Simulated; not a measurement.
# YBe: one candidate structure, part 3 of 3

Where does YBe go from the start given, caesium chloride type (Pm-3m, No. 221)?

DFT PBE, scalar-relativistic, plane waves, PAW.

**7. Quick check of gap, pressure and forces (the lower structure)**

Input file input.yaml:

```yaml
crystal:
  lattice:
    - [3.3122281416, -3.499070377, 0.0]
    - [3.3122281416, 3.499070377, 0.0]
    - [0.0, 0.0, 3.4263815093]
  atoms:
    - { symbol: "Y", position: [0.7638901228, 0.2361098772, 0.0] }
    - { symbol: "Y", position: [0.2361098772, 0.7638901228, 0.0] }
    - { symbol: Be, position: [0.2928468445, 0.2928468445, 0.5] }
    - { symbol: Be, position: [0.7071531555, 0.7071531555, 0.5] }
basis:
  ecutwfc: 420
kpoints:
  mp_grid: { grid: [4, 4, 6] }
hamiltonian:
  xc: pbe
scf:
  occupations: { method: gaussian, width: 0.1 }
  lower_state_search: "off"
output:
  forces: true
  stress: true
  eigenvalues: true
```

On the command line:

```
dft run input.yaml --threads 1 --pin off --max-ram 2560MiB --backend cpu --events-out ev --progress --plain --runs-dir out
```

Standard output, shortened:

```text
[...]
SCF converged after 6 iterations
Free energy (F): -7882.533027 eV
[...]
E sigma→0 (E₀):  -7882.528145 eV
Entropy (-TS):   -0.009765 eV (-2.441 meV/atom)
Fermi energy:    9.048965 eV
[...]
--- Forces (eV/Å), atoms counted from 1 ---
  atom   1  Y      0.00000000     0.00453354     0.00000000
  atom   2  Y      0.00000000    -0.00453354     0.00000000
  atom   3  Be    -0.01786114     0.00000000     0.00000000
[...]
--- Stress (GPa, compression-positive) ---
        0.242733       0.000000       0.000000
        0.000000      -0.218114       0.000000
        0.000000       0.000000      -0.078445
  P = ⅓ Tr σ = -0.0179 GPa (-0.179 kbar)
--- Band table (eV; the first three rows and the last of 28) ---
  k-point 0: bands = ["-33.2345", "-33.1402", "-13.5694", "-13.4152", "-13.0450", "-13.0108", "-13.0045", "-12.9064", "2.8933", "5.8427", "8.3228", "8.8938", "9.2027", "9.2211", "9.3867", "11.9205", "11.9891"]
[...]
```

It took 2 s on 1 thread of Arm Neoverse V2, shared host; peak memory 0.33 GiB.

Read-out: pressure 0.0 GPa, largest force 0.02 eV/Å, gap on this mesh none (metal). By this gap the next run takes a mesh of 10×10×14.

**8. The relaxation (the lower structure)**

input.yaml, as its differences from that of step 7:

```diff
@@ -13,3 +13,3 @@
 kpoints:
-  mp_grid: { grid: [4, 4, 6] }
+  mp_grid: { grid: [10, 10, 14] }
 hamiltonian:
@@ -18,3 +18,2 @@
   occupations: { method: gaussian, width: 0.1 }
-  lower_state_search: "off"
 output:
@@ -23 +22,6 @@
   eigenvalues: true
+relax:
+  adjacent_minimum: "off"
+  f_tol: 0.01
+  max_steps: 80
+  cell: { stress_tol: 0.05 }
```

On the command line:

```
dft run input.yaml --threads 1 --pin off --max-ram 2560MiB --backend cpu --events-out ev --progress --plain --runs-dir out
```

Standard output, shortened:

```text
Warning: RAYON_NUM_THREADS=1 ignored (pool sized by the plan → 1); use --threads N
[...]
Pseudopotentials: kind: paw
Pseudopotential: Y, paw, valence charge 11, recommended cutoff 420 eV (normal), Y.paw
Pseudopotential: Be, paw, valence charge 2, recommended cutoff 420 eV (normal), Be.paw
Functional definition: PBE
[...]
Crystal: 4 atoms, lattice volume = 79.422 Å³
[...]
  cell:  # Å, volume = 79.3859 Å³
    - [3.312515225790187, -3.4986495491765517, 0.0]
    - [3.312515225790187, 3.4986495491765517, 0.0]
    - [0.0, 0.0, 3.4249563703837502]
  atoms:
    - { symbol: Y, position: [0.7639074238026133, 0.23609257619738694, 0.0] }
    - { symbol: Y, position: [0.23609257619738694, 0.7639074238026133, 0.0] }
    - { symbol: Be, position: [0.2922785638210953, 0.2922785638210953, 0.5] }
    - { symbol: Be, position: [0.7077214361789049, 0.7077214361789049, 0.5] }
```

Wall time 70 s (1 thread of Arm Neoverse V2, shared host); peak memory 0.55 GiB.

Step by step:

| step | E - E(step 1) (eV/cell) | largest force component (eV/Å) | pressure (GPa) | volume (Å³) |
| --- | --- | --- | --- | --- |
| 1 | 0.0000 | 0.0138 | -0.02 | 79.42 |
| 2 | 0.0002 | 0.0499 | 0.07 | 79.26 |
| 3 | -0.0001 | 0.0062 | 0.00 | 79.39 |
| 4 | -0.0001 | 0.0062 | 0.00 | 79.39 |

Step 1 is the start. Step 4 repeats the geometry before it on a plane-wave basis chosen anew for that cell, so its energy need not be comparable with the rows above. Step 2 was tried and not accepted.

Lengths and angles in the start's conventional setting:

|  | before | after | change |
| --- | --- | --- | --- |
| a (Å) | 6.624 | 6.625 | 0.0 % |
| b (Å) | 6.998 | 6.997 | 0.0 % |
| c (Å) | 3.426 | 3.425 | 0.0 % |
| volume (Å³/atom) | 19.86 | 19.85 | 0.0 % |
| shortest distance (Å) | 2.745 | 2.752 | +0.3 % |
| space group (0.01 Å) | Cmmm | Cmmm | same |

Forces and stress were held to the start's 8 operations: a distortion of lower symmetry was not tested.

**9. Changed: ecutrho_ratio 6, occupations.method tetrahedron, width left out**

input.yaml, as its differences from that of step 8:

```diff
@@ -12,2 +12,3 @@
   ecutwfc: 420
+  ecutrho_ratio: 6
 kpoints:
@@ -17,7 +18,7 @@
 scf:
-  occupations: { method: gaussian, width: 0.1 }
+  occupations: { method: tetrahedron }
 output:
   forces: true
+  eigenvalues: true
   stress: true
-  eigenvalues: true
 relax:
```

On the command line:

```
dft run input.yaml --threads 1 --pin off --max-ram 2560MiB --backend cpu --events-out ev --progress --plain --runs-dir out
```

Standard output, shortened:

```text
Warning: relax: with tetrahedron occupations the Hellmann–Feynman forces and the energy need not agree along the walk (scf.occupations.method in the input reference, under Limitations); prefer a smearing scheme for the relaxation and re-run the relaxed geometry with tetrahedron [...]
Warning: output.forces, output.stress, relax.cell or npt_langevin: where a Kohn–Sham band that disperses or a degenerate level is filled in part under the method tetrahedron, the forces or the stress that this run publishes need not agree with its energy (scf.occupations.method in the [...]
Warning: RAYON_NUM_THREADS=1 ignored (pool sized by the plan → 1); use --threads N
[...]
Pseudopotentials: kind: paw
[...]
--- Relaxed structure (3 steps of the walk, 2 accepted, 1 SCFs on fresh bases) ---
  F+E_penalty+E_count = -7882.50641432 eV   max|allowed force component| = 6.885e-4 eV/Å   (the final SCF, on the basis selected at the relaxed cell)
  cell:  # Å, volume = 79.3861 Å³
    - [3.3110278225889145, -3.5007190781750954, 0.0]
    - [3.3110278225889145, 3.5007190781750954, 0.0]
    - [0.0, 0.0, 3.4244761961498216]
  atoms:
    - { symbol: Y, position: [0.7638440930987449, 0.23615590690125532, 0.0] }
    - { symbol: Y, position: [0.23615590690125532, 0.7638440930987449, 0.0] }
    - { symbol: Be, position: [0.2927423846217291, 0.2927423846217291, 0.5] }
    - { symbol: Be, position: [0.7072576153782711, 0.7072576153782711, 0.5] }
```

Wall time 58 s (1 thread of Arm Neoverse V2, shared host); peak memory 0.58 GiB.

| run | ending | energy change | pressure (GPa) | gap (eV) | force (eV/Å) | cycles | time |
| --- | --- | --- | --- | --- | --- | --- | --- |
| step 8 | converged | 0 | 0.0 | 0.00 | 0.01 | - | 70 s |
| variant | converged | +0.1 meV/atom (σ→0) | 0.0 | 0.00 | 0.00 | 23 | 58 s |

Changing the numerical grids and smearing leaves the energy as it was (+0.1 meV/atom).

**10. Results**

The summary covers parts 1 to 3.

Formation energies count from the elements, computed with the same settings in runs not shown here.

Rows marked E are candidates relaxed earlier by the same steps.

```
candidate                                   start  space group at the end  atoms  volume (Å³/atom)  energy above the lowest (meV/atom)  gap on the mesh (eV)  formation energy (eV/atom)
       A'                      from a rattle test                    Cmmm      4             19.85                                 0.0                  0.00                      +0.091
       E1      CuAu (L1_0) type (P4/mmm, No. 123)                   Pm-3m      2             19.98                                 2.5                  0.00                      +0.093
        A  caesium chloride type (Pm-3m, No. 221)                   Pm-3m      2             19.98                                 2.5                  0.00                      +0.093
```

A' and E1 end within 2.5 meV/atom of each other, too close to rank at this accuracy. The ranking holds among these candidates alone. The lowest formation energy here, +0.09 eV/atom, is positive, so the elements lie lower than the structures tried; another structure of the compound can lie lower.
